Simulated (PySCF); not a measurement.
# C3H4FGa: core binding energies at several levels of theory, part 2 of 3

PySCF 2.14.0. Atoms count from 0. Earlier steps stand in the parts before.

**5. X-ray photoelectron lines: PBE, X2C**

Job settings and geometry (Å):

```
{"job": {"kind": "xps", "xc": "PBE"}, "charge": 0, "multiplicity": 1}
C     -1.984007    -0.382912    -0.255156
C     -0.576180    -0.080643    -0.081621
C      0.611626     0.165548     0.064383
Ga     2.448860     0.560862     0.277658
F      3.448816    -0.785006     0.800707
H     -2.402500     0.160612    -1.116420
H     -2.557626    -0.091935     0.638773
H     -2.138695    -1.460378    -0.420553
H      3.206483     1.895998     0.059566
```

Level: delta-SCF UKS PBE, pcX-2 on the ionised atom, pcseg-1 elsewhere, spin-free X2C.

Standard output:

```text
ground state, core basis on atom 0 (C), 134 functions
  cycle   1  E = -2155.76419845  |g| = 7.57e-01
  cycle   2  E = -2154.96235157  |g| = 2.17e+00
  cycle   3  E = -2155.85723757  |g| = 3.69e-01
  cycle   4  E = -2155.89160189  |g| = 1.11e-01
  cycle   5  E = -2155.89403119  |g| = 5.14e-02
  cycle   6  E = -2155.89455100  |g| = 2.89e-02
  cycle   7  E = -2155.89476084  |g| = 7.57e-03
  cycle   8  E = -2155.89477346  |g| = 1.72e-03
  cycle   9  E = -2155.89477556  |g| = 3.09e-04
  E(ground) = -2155.89916047 Eh
hole in C 1s of atom 0
  cycle   1  E = -2144.65089650  |g| = 1.52e+00
  cycle   2  E = -2141.77372246  |g| = 2.78e+00
  cycle   3  E = -2144.56148314  |g| = 1.06e+00
  cycle   4  E = -2144.93382310  |g| = 7.23e-01
  cycle   5  E = -2145.15825514  |g| = 3.19e-01
  cycle   6  E = -2145.18913839  |g| = 1.47e-01
  cycle   7  E = -2145.19923762  |g| = 2.88e-02
  cycle   8  E = -2145.19958367  |g| = 1.13e-02
  cycle   9  E = -2145.19965602  |g| = 1.25e-03
  cycle  10  E = -2145.19965601  |g| = 4.91e-04
  E(ion) = -2145.20404692 Eh   <S^2> = 0.7599   hole on atom = 1.000   binding energy = 291.029 eV
ground state, core basis on atom 1 (C), 134 functions
  cycle   1  E = -2155.89942346  |g| = 7.48e-02
  cycle   2  E = -2155.89873221  |g| = 5.51e-02
  cycle   3  E = -2155.89734222  |g| = 9.15e-02
  cycle   4  E = -2155.89947055  |g| = 1.52e-02
  cycle   5  E = -2155.89953365  |g| = 1.89e-03
  cycle   6  E = -2155.89953473  |g| = 6.69e-04
  cycle   7  E = -2155.89953514  |g| = 9.92e-05
  E(ground) = -2155.90373699 Eh
hole in C 1s of atom 1
  cycle   1  E = -2144.67086225  |g| = 1.53e+00
  cycle   2  E = -2138.49908476  |g| = 3.43e+00
  cycle   3  E = -2144.38989168  |g| = 1.40e+00
  cycle   4  E = -2144.91376866  |g| = 8.43e-01
  cycle   5  E = -2145.07977318  |g| = 5.95e-01
  cycle   6  E = -2145.23576797  |g| = 1.07e-01
  cycle   7  E = -2145.24253249  |g| = 5.23e-02
  cycle   8  E = -2145.24358975  |g| = 1.36e-02
  cycle   9  E = -2145.24368195  |g| = 3.35e-03
  cycle  10  E = -2145.24368897  |g| = 1.44e-03
  cycle  11  E = -2145.24369385  |g| = 6.29e-04
  cycle  12  E = -2145.24369389  |g| = 3.18e-04
  E(ion) = -2145.24795453 Eh   <S^2> = 0.7846   hole on atom = 1.000   binding energy = 289.959 eV
ground state, core basis on atom 2 (C), 134 functions
  cycle   1  E = -2155.89955849  |g| = 7.90e-02
  cycle   2  E = -2155.89661337  |g| = 1.11e-01
  cycle   3  E = -2155.89817424  |g| = 7.96e-02
  cycle   4  E = -2155.89982523  |g| = 7.00e-03
  cycle   5  E = -2155.89983932  |g| = 8.35e-04
  cycle   6  E = -2155.89983827  |g| = 6.86e-04
  cycle   7  E = -2155.89984055  |g| = 1.05e-04
  E(ground) = -2155.90432646 Eh
hole in C 1s of atom 2
  cycle   1  E = -2144.69540179  |g| = 1.53e+00
  cycle   2  E = -2142.91846792  |g| = 2.36e+00
  cycle   3  E = -2144.98355377  |g| = 7.83e-01
  cycle   4  E = -2145.13152220  |g| = 5.52e-01
  cycle   5  E = -2145.25811393  |g| = 1.87e-01
  cycle   6  E = -2145.27498347  |g| = 5.76e-02
  cycle   7  E = -2145.27622980  |g| = 2.40e-02
  cycle   8  E = -2145.27645219  |g| = 8.46e-03
  cycle   9  E = -2145.27649117  |g| = 1.70e-03
  cycle  10  E = -2145.27649105  |g| = 7.59e-04
  cycle  11  E = -2145.27649344  |g| = 3.14e-04
  E(ion) = -2145.28090490 Eh   <S^2> = 0.7783   hole on atom = 1.000   binding energy = 289.078 eV
ground state, core basis on atom 4 (F), 134 functions
  cycle   1  E = -2155.94409459  |g| = 1.41e-01
  cycle   2  E = -2155.94216958  |g| = 1.16e-01
  cycle   3  E = -2155.94165038  |g| = 1.26e-01
  cycle   4  E = -2155.94422551  |g| = 3.16e-02
  cycle   5  E = -2155.94449415  |g| = 5.56e-03
  cycle   6  E = -2155.94449735  |g| = 1.22e-03
  cycle   7  E = -2155.94449783  |g| = 2.69e-04
  E(ground) = -2155.94846303 Eh
hole in F 1s of atom 4
  cycle   1  E = -2129.67831986  |g| = 2.62e+00
  cycle   2  E = -2129.03307086  |g| = 2.48e+00
  cycle   3  E = -2130.27758137  |g| = 7.49e-01
  cycle   4  E = -2130.18455540  |g| = 7.84e-01
  cycle   5  E = -2130.58205730  |g| = 2.16e-01
  cycle   6  E = -2130.59916932  |g| = 1.23e-01
  cycle   7  E = -2130.60845912  |g| = 1.59e-02
  cycle   8  E = -2130.60859605  |g| = 6.06e-03
  cycle   9  E = -2130.60861209  |g| = 2.30e-03
  cycle  10  E = -2130.60861883  |g| = 5.64e-04
  cycle  11  E = -2130.60861790  |g| = 9.77e-05
  E(ion) = -2130.61235949 Eh   <S^2> = 0.7543   hole on atom = 1.000   binding energy = 689.430 eV
```

It took 11 s on 1 thread of Arm Neoverse V1, shared host; peak memory 0.5 GiB.

Binding energies by hole, beside the orbital energy of the ground state; the difference holds orbital relaxation and, for a density functional, its self-interaction error:

```csv
hole,stands for,environment,ΔSCF (eV),−ε (eV),⟨S²⟩
C1s on C0,C0,propargylic methyl carbon,291.03,270.1,0.760
C1s on C1,C1,alkyne carbon,289.96,269.7,0.785
C1s on C2,C2,alkyne carbon,289.08,269.0,0.778
F1s on F4,F4,fluorine bonded to Ga,689.43,659.1,0.754
```

**6. X-ray photoelectron lines: HF, X2C**

The job, as its differences from that of step 5:

```diff
@@ -1,2 +1,2 @@
-{"job": {"kind": "xps", "xc": "PBE"}, "charge": 0, "multiplicity": 1}
+{"job": {"kind": "xps", "xc": "HF"}, "charge": 0, "multiplicity": 1}
 C     -1.984007    -0.382912    -0.255156
```

With the program's defaults for keys left out, this is: delta-SCF UKS HF, pcX-2 on the ionised atom, pcseg-1 elsewhere, spin-free X2C.

Standard output:

```text
ground state, core basis on atom 0 (C), 134 functions
  cycle   1  E = -2153.48750166  |g| = 5.89e-01
  cycle   2  E = -2153.55633786  |g| = 3.87e-01
  cycle   3  E = -2153.58168945  |g| = 5.87e-02
  cycle   4  E = -2153.58313759  |g| = 1.46e-02
  cycle   5  E = -2153.58320124  |g| = 5.50e-03
  cycle   6  E = -2153.58321322  |g| = 2.29e-03
  cycle   7  E = -2153.58321620  |g| = 9.03e-04
  cycle   8  E = -2153.58321732  |g| = 4.36e-04
  E(ground) = -2153.58321732 Eh
hole in C 1s of atom 0
  cycle   1  E = -2142.31266608  |g| = 1.49e+00
  cycle   2  E = -2142.66819064  |g| = 7.34e-01
  cycle   3  E = -2142.84609821  |g| = 1.43e-01
  cycle   4  E = -2142.85399663  |g| = 6.22e-02
  cycle   5  E = -2142.85599436  |g| = 1.66e-02
  cycle   6  E = -2142.85643725  |g| = 9.93e-03
  cycle   7  E = -2142.85668217  |g| = 4.53e-03
  cycle   8  E = -2142.85674409  |g| = 2.92e-03
  cycle   9  E = -2142.85676933  |g| = 2.70e-03
  cycle  10  E = -2142.85679392  |g| = 2.61e-03
  cycle  11  E = -2142.85689503  |g| = 2.34e-03
  cycle  12  E = -2142.85715671  |g| = 1.17e-03
  cycle  13  E = -2142.85718546  |g| = 4.43e-04
  cycle  14  E = -2142.85718790  |g| = 1.71e-04
  E(ion) = -2142.85718790 Eh   <S^2> = 0.8474   hole on atom = 1.000   binding energy = 291.870 eV
ground state, core basis on atom 1 (C), 134 functions
  cycle   1  E = -2153.58942343  |g| = 3.04e-02
  cycle   2  E = -2153.58953141  |g| = 4.97e-03
  cycle   3  E = -2153.58953704  |g| = 2.84e-03
  cycle   4  E = -2153.58953887  |g| = 5.72e-04
  cycle   5  E = -2153.58953899  |g| = 2.61e-04
  E(ground) = -2153.58953899 Eh
hole in C 1s of atom 1
  cycle   1  E = -2142.32831645  |g| = 1.49e+00
  cycle   2  E = -2142.52369683  |g| = 1.03e+00
  cycle   3  E = -2142.87506355  |g| = 2.34e-01
  cycle   4  E = -2142.89878664  |g| = 6.03e-02
  cycle   5  E = -2142.90161751  |g| = 2.96e-02
  cycle   6  E = -2142.90382019  |g| = 2.79e-02
  cycle   7  E = -2142.90651053  |g| = 2.67e-02
  cycle   8  E = -2142.91224165  |g| = 2.32e-02
  cycle   9  E = -2142.91497452  |g| = 3.14e-02
  cycle  10  E = -2142.91655539  |g| = 1.45e-02
  cycle  11  E = -2142.91778753  |g| = 1.72e-03
  cycle  12  E = -2142.91780437  |g| = 4.44e-04
  E(ion) = -2142.91780437 Eh   <S^2> = 1.3317   hole on atom = 1.000   binding energy = 290.393 eV
ground state, core basis on atom 2 (C), 134 functions
  cycle   1  E = -2153.59097149  |g| = 3.01e-02
  cycle   2  E = -2153.59107020  |g| = 1.21e-02
  cycle   3  E = -2153.59109732  |g| = 6.32e-03
  cycle   4  E = -2153.59110683  |g| = 2.66e-04
  E(ground) = -2153.59110683 Eh
hole in C 1s of atom 2
  cycle   1  E = -2142.36675056  |g| = 1.49e+00
  cycle   2  E = -2142.59535020  |g| = 9.89e-01
  cycle   3  E = -2142.92359042  |g| = 2.09e-01
  cycle   4  E = -2142.94222834  |g| = 5.42e-02
  cycle   5  E = -2142.94437713  |g| = 2.48e-02
  cycle   6  E = -2142.94621708  |g| = 2.17e-02
  cycle   7  E = -2142.94852463  |g| = 1.86e-02
  cycle   8  E = -2142.95175300  |g| = 1.30e-02
  cycle   9  E = -2142.95271175  |g| = 3.93e-03
  cycle  10  E = -2142.95271007  |g| = 2.23e-03
  cycle  11  E = -2142.95272570  |g| = 5.59e-04
  cycle  12  E = -2142.95272609  |g| = 3.19e-04
  E(ion) = -2142.95272609 Eh   <S^2> = 1.0966   hole on atom = 1.000   binding energy = 289.485 eV
ground state, core basis on atom 4 (F), 134 functions
  cycle   1  E = -2153.63530529  |g| = 4.11e-02
  cycle   2  E = -2153.63542378  |g| = 1.15e-02
  cycle   3  E = -2153.63544278  |g| = 6.12e-03
  cycle   4  E = -2153.63544951  |g| = 8.47e-04
  cycle   5  E = -2153.63544975  |g| = 3.44e-04
  E(ground) = -2153.63544975 Eh
hole in F 1s of atom 4
  cycle   1  E = -2127.38586973  |g| = 2.56e+00
  cycle   2  E = -2128.06417223  |g| = 1.18e+00
  cycle   3  E = -2128.28859827  |g| = 7.42e-02
  cycle   4  E = -2128.29008437  |g| = 1.94e-02
  cycle   5  E = -2128.29026631  |g| = 1.16e-02
  cycle   6  E = -2128.29034406  |g| = 3.90e-03
  cycle   7  E = -2128.29035464  |g| = 7.60e-04
  cycle   8  E = -2128.29035525  |g| = 3.60e-04
  E(ion) = -2128.29035525 Eh   <S^2> = 0.7611   hole on atom = 1.000   binding energy = 689.675 eV
```

It took 17 s on 1 thread of Arm Neoverse V1, shared host; peak memory 0.5 GiB.

The holes in one table. −ε is the ground-state orbital energy:

```csv
hole,stands for,environment,ΔSCF (eV),−ε (eV),⟨S²⟩
C1s on C0,C0,propargylic methyl carbon,291.87,306.7,0.847
C1s on C1,C1,alkyne carbon,290.39 (doubtful),306.4,1.332
C1s on C2,C2,alkyne carbon,289.49 (doubtful),305.4,1.097
F1s on F4,F4,fluorine bonded to Ga,689.68,714.3,0.761
```

Doubtful: the ion did not converge, its hole moved, or its ⟨S²⟩ is well above 0.75.

**7. Core holes by ΔSCF: SCAN, X2C**

The job, as its differences from that of step 6:

```diff
@@ -1,2 +1,2 @@
-{"job": {"kind": "xps", "xc": "HF"}, "charge": 0, "multiplicity": 1}
+{"job": {"kind": "xps", "basis": "pcX-1"}, "charge": 0, "multiplicity": 1}
 C     -1.984007    -0.382912    -0.255156
```

Method: delta-SCF UKS SCAN, pcX-1 on the ionised atom, pcseg-1 elsewhere, spin-free X2C.

Standard output:

```text
ground state, core basis on atom 0 (C), 113 functions
  cycle   1  E = -2156.13812255  |g| = 7.29e-01
  cycle   2  E = -2155.65097131  |g| = 1.77e+00
  cycle   3  E = -2156.23309336  |g| = 2.77e-01
  cycle   4  E = -2156.25203230  |g| = 7.47e-02
  cycle   5  E = -2156.25298182  |g| = 4.59e-02
  cycle   6  E = -2156.25348137  |g| = 1.87e-02
  cycle   7  E = -2156.25357530  |g| = 4.27e-03
  cycle   8  E = -2156.25357864  |g| = 8.27e-04
  cycle   9  E = -2156.25357798  |g| = 1.95e-04
  E(ground) = -2156.50903163 Eh
hole in C 1s of atom 0
  cycle   1  E = -2144.97320055  |g| = 1.50e+00
  cycle   2  E = -2143.95716302  |g| = 1.96e+00
  cycle   3  E = -2145.17387189  |g| = 7.97e-01
  cycle   4  E = -2145.35931166  |g| = 5.49e-01
  cycle   5  E = -2145.52097265  |g| = 1.01e-01
  cycle   6  E = -2145.52189461  |g| = 8.91e-02
  cycle   7  E = -2145.52472991  |g| = 7.91e-03
  cycle   8  E = -2145.52477011  |g| = 4.56e-03
  cycle   9  E = -2145.52479096  |g| = 2.17e-03
  cycle  10  E = -2145.52480153  |g| = 1.32e-03
  cycle  11  E = -2145.52481109  |g| = 7.05e-04
  cycle  12  E = -2145.52481416  |g| = 3.64e-04
  E(ion) = -2145.77987671 Eh   <S^2> = 0.7690   hole on atom = 1.000   binding energy = 291.955 eV
ground state, core basis on atom 1 (C), 113 functions
  cycle   1  E = -2156.25408602  |g| = 4.72e-02
  cycle   2  E = -2156.25253243  |g| = 9.00e-02
  cycle   3  E = -2156.25437331  |g| = 2.90e-02
  cycle   4  E = -2156.25459814  |g| = 3.67e-03
  cycle   5  E = -2156.25460190  |g| = 1.50e-03
  cycle   6  E = -2156.25460094  |g| = 3.71e-04
  E(ground) = -2156.51079548 Eh
hole in C 1s of atom 1
  cycle   1  E = -2144.99043540  |g| = 1.51e+00
  cycle   2  E = -2141.15968637  |g| = 2.83e+00
  cycle   3  E = -2145.08242404  |g| = 1.08e+00
  cycle   4  E = -2145.38064825  |g| = 6.43e-01
  cycle   5  E = -2145.47610628  |g| = 4.27e-01
  cycle   6  E = -2145.56197421  |g| = 8.30e-02
  cycle   7  E = -2145.56647344  |g| = 3.04e-02
  cycle   8  E = -2145.56720433  |g| = 1.23e-02
  cycle   9  E = -2145.56747467  |g| = 7.02e-03
  cycle  10  E = -2145.56766876  |g| = 4.42e-03
  cycle  11  E = -2145.56772817  |g| = 1.76e-03
  cycle  12  E = -2145.56773236  |g| = 1.02e-03
  cycle  13  E = -2145.56773334  |g| = 3.53e-04
  E(ion) = -2145.82322468 Eh   <S^2> = 0.8675   hole on atom = 1.000   binding energy = 290.824 eV
ground state, core basis on atom 2 (C), 113 functions
  cycle   1  E = -2156.25391940  |g| = 6.63e-02
  cycle   2  E = -2156.24590735  |g| = 1.85e-01
  cycle   3  E = -2156.25492532  |g| = 1.05e-02
  cycle   4  E = -2156.25496027  |g| = 4.36e-03
  cycle   5  E = -2156.25496282  |g| = 1.64e-03
  cycle   6  E = -2156.25496561  |g| = 4.20e-04
  E(ground) = -2156.51098395 Eh
hole in C 1s of atom 2
  cycle   1  E = -2145.01640383  |g| = 1.51e+00
  cycle   2  E = -2143.75827474  |g| = 2.05e+00
  cycle   3  E = -2145.30179238  |g| = 7.88e-01
  cycle   4  E = -2145.51478277  |g| = 4.09e-01
  cycle   5  E = -2145.59081964  |g| = 1.27e-01
  cycle   6  E = -2145.59943351  |g| = 4.17e-02
  cycle   7  E = -2145.60021731  |g| = 2.04e-02
  cycle   8  E = -2145.60053553  |g| = 1.05e-02
  cycle   9  E = -2145.60075705  |g| = 5.59e-03
  cycle  10  E = -2145.60086144  |g| = 2.94e-03
  cycle  11  E = -2145.60087145  |g| = 8.08e-04
  cycle  12  E = -2145.60087362  |g| = 2.66e-04
  E(ion) = -2145.85617474 Eh   <S^2> = 0.8327   hole on atom = 1.000   binding energy = 289.932 eV
ground state, core basis on atom 4 (F), 113 functions
  cycle   1  E = -2156.25046676  |g| = 5.84e-02
  cycle   2  E = -2156.24792607  |g| = 1.11e-01
  cycle   3  E = -2156.25062510  |g| = 3.18e-02
  cycle   4  E = -2156.25086909  |g| = 1.47e-02
  cycle   5  E = -2156.25091027  |g| = 3.14e-03
  cycle   6  E = -2156.25091228  |g| = 4.11e-04
  E(ground) = -2156.50934521 Eh
hole in F 1s of atom 4
  cycle   1  E = -2129.96391022  |g| = 2.58e+00
  cycle   2  E = -2129.72563737  |g| = 2.16e+00
  cycle   3  E = -2130.65538707  |g| = 5.92e-01
  cycle   4  E = -2130.56796138  |g| = 6.49e-01
  cycle   5  E = -2130.85215538  |g| = 1.12e-01
  cycle   6  E = -2130.85709416  |g| = 6.68e-02
  cycle   7  E = -2130.85980316  |g| = 8.36e-03
  cycle   8  E = -2130.85985219  |g| = 1.96e-03
  cycle   9  E = -2130.85985408  |g| = 6.98e-04
  cycle  10  E = -2130.85985462  |g| = 3.30e-04
  E(ion) = -2131.12506566 Eh   <S^2> = 0.7565   hole on atom = 1.000   binding energy = 690.741 eV
```

It took 14 s on 1 thread of Arm Neoverse V1, shared host; peak memory 0.5 GiB.

Binding energies by hole, beside the orbital energy of the ground state; the difference holds orbital relaxation and, for a density functional, its self-interaction error:

```csv
hole,stands for,environment,ΔSCF (eV),−ε (eV),⟨S²⟩
C1s on C0,C0,propargylic methyl carbon,291.96,274.6,0.769
C1s on C1,C1,alkyne carbon,290.82 (doubtful),274.1,0.867
C1s on C2,C2,alkyne carbon,289.93,273.4,0.833
F1s on F4,F4,fluorine bonded to Ga,690.74,664.7,0.756
```

Doubtful: the ion did not converge, its hole moved, or its ⟨S²⟩ is well above 0.75.

(Continued in part 3 of 3.)
